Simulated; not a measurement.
Write a Python script for the Python package of the program (0.2.0) that makes an atomisation energy of CH8AlBSi, SMILES [BH2][AlH][CH2][SiH3]. Use (for the species named): CAM-B3LYP, def2-SVP basis, multiplicity 1.

| atom | x (Å) | y (Å) | z (Å) |
| --- | --- | --- | --- |
| B | -1.6067 | 1.7046 | -0.3645 |
| Al | -0.1255 | 1.1205 | 0.8547 |
| C | 0.3560 | -0.7992 | 0.8867 |
| Si | 0.9881 | -1.3380 | -0.8087 |
| H | -2.2198 | 0.9580 | -1.0711 |
| H | -1.9589 | 2.9062 | -0.4113 |
| H | 0.6856 | 2.1810 | 1.7681 |
| H | -0.4425 | -1.3878 | 1.2239 |
| H | 1.2334 | -0.9265 | 1.6521 |
| H | 2.0708 | -0.5500 | -1.2216 |
| H | -0.2106 | -1.1620 | -1.7253 |
| H | 1.3072 | -2.7620 | -0.7490 |

The script, `tae.py`:
```python
"""Atomisation energy of CH8AlBSi at the given geometry."""

from collections import Counter

import dft


def single_point(molecule, charge=0, unpaired=0):
    calc = molecule.calculation().basis(gaussian="def2-SVP").functional("cam_b3lyp")
    if charge:
        calc = calc.charge(charge)
    if unpaired:
        calc = calc.spin("collinear", total=unpaired)
    return calc.run(threads=1).report["free_energy_ev"]


def main() -> None:
    geometry_ang = [
        ("B", [-1.6067, 1.7046, -0.3645]),
        ("Al", [-0.1255, 1.1205, 0.8547]),
        ("C", [0.356, -0.7992, 0.8867]),
        ("Si", [0.9881, -1.338, -0.8087]),
        ("H", [-2.2198, 0.958, -1.0711]),
        ("H", [-1.9589, 2.9062, -0.4113]),
        ("H", [0.6856, 2.181, 1.7681]),
        ("H", [-0.4425, -1.3878, 1.2239]),
        ("H", [1.2334, -0.9265, 1.6521]),
        ("H", [2.0708, -0.55, -1.2216]),
        ("H", [-0.2106, -1.162, -1.7253]),
        ("H", [1.3072, -2.762, -0.749]),
    ]
    geometry = dft.Crystal.molecule()
    for symbol, xyz in geometry_ang:
        geometry = geometry.atom(symbol, xyz)

    # unpaired electrons of the ground-state atoms
    unpaired = {"B": 1, "Al": 1, "C": 2, "Si": 2, "H": 1}
    counts = Counter(site.symbol for site in geometry.cartesian_sites)
    atom_energy = {s: single_point(dft.Crystal.molecule().atom(s, (0, 0, 0)), 0, unpaired[s]) for s in counts}
    whole = single_point(geometry, 0, 0)
    for s, e in atom_energy.items():
        print(f"{s:2s} x{counts[s]}  {e:14.5f} eV")
    print(f"CH8AlBSi: {whole:.5f} eV")
    split = sum(counts[s] * e for s, e in atom_energy.items()) - whole
    print(f"atomisation energy (no zero-point term): {23.060548 * split:.1f} kcal/mol, {split / sum(counts.values()):.3f} eV an atom")


if __name__ == "__main__":
    main()
```

```console
$ python tae.py
B  x1      -669.70939 eV
Al x1     -6592.82002 eV
C  x1     -1028.36030 eV
Si x1     -7871.66477 eV
H  x8       -13.54842 eV
CH8AlBSi: -16309.02259 eV
atomisation energy (no zero-point term): 878.2 kcal/mol, 3.173 eV an atom
```

878.2 kcal/mol from the electronic energies, without the zero-point term.

Total energies depend on the basis set; only differences at equal settings carry meaning. The geometry is a force-field or estimated start, not a minimum of this method, and the basis set is short of its limit. All parts are taken at fixed geometry, without zero-point energy. Timing: 4.8 s on 1 thread of Arm Neoverse V1, with other jobs on the host, peak memory 0.27 GiB.
